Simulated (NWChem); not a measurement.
## Correlation energy of pyrazole (C3H4N2)

```xyz
9

C     -0.0633    -1.1977     0.0000
C     -1.1265    -0.2672     0.0000
N     -0.6845     0.9825     0.0000
N      0.6388     0.8695     0.0000
C      1.0725    -0.4120     0.0000
H     -0.1154    -2.2836     0.0000
H     -2.1984    -0.4630     0.0000
H      1.2066     1.7069     0.0000
H      2.1312    -0.6629     0.0000
```
Charge 0, spin multiplicity 1.

The numbers come from NWChem runs, not from measurements. Structure: optimised with PBE0/def2-SVP, a minimum by its harmonic frequencies.

Basis set: cc-pVDZ. Each correlation energy counts from its own Hartree-Fock reference.

The correlated methods keep 5 core orbitals frozen. Coupled-cluster values serve here as a point of comparison, not as the truth.

**Question.** One of these methods gave a correlation energy of -726.1 mHa. Which?
A. SCS-MP2
B. CR-CCSD[T]
C. CCSD
D. RI-MP2

**Answer.** D, RI-MP2. The others give -701.8 (SCS-MP2), -770.6 (CR-CCSD[T]), -748.3 (CCSD).
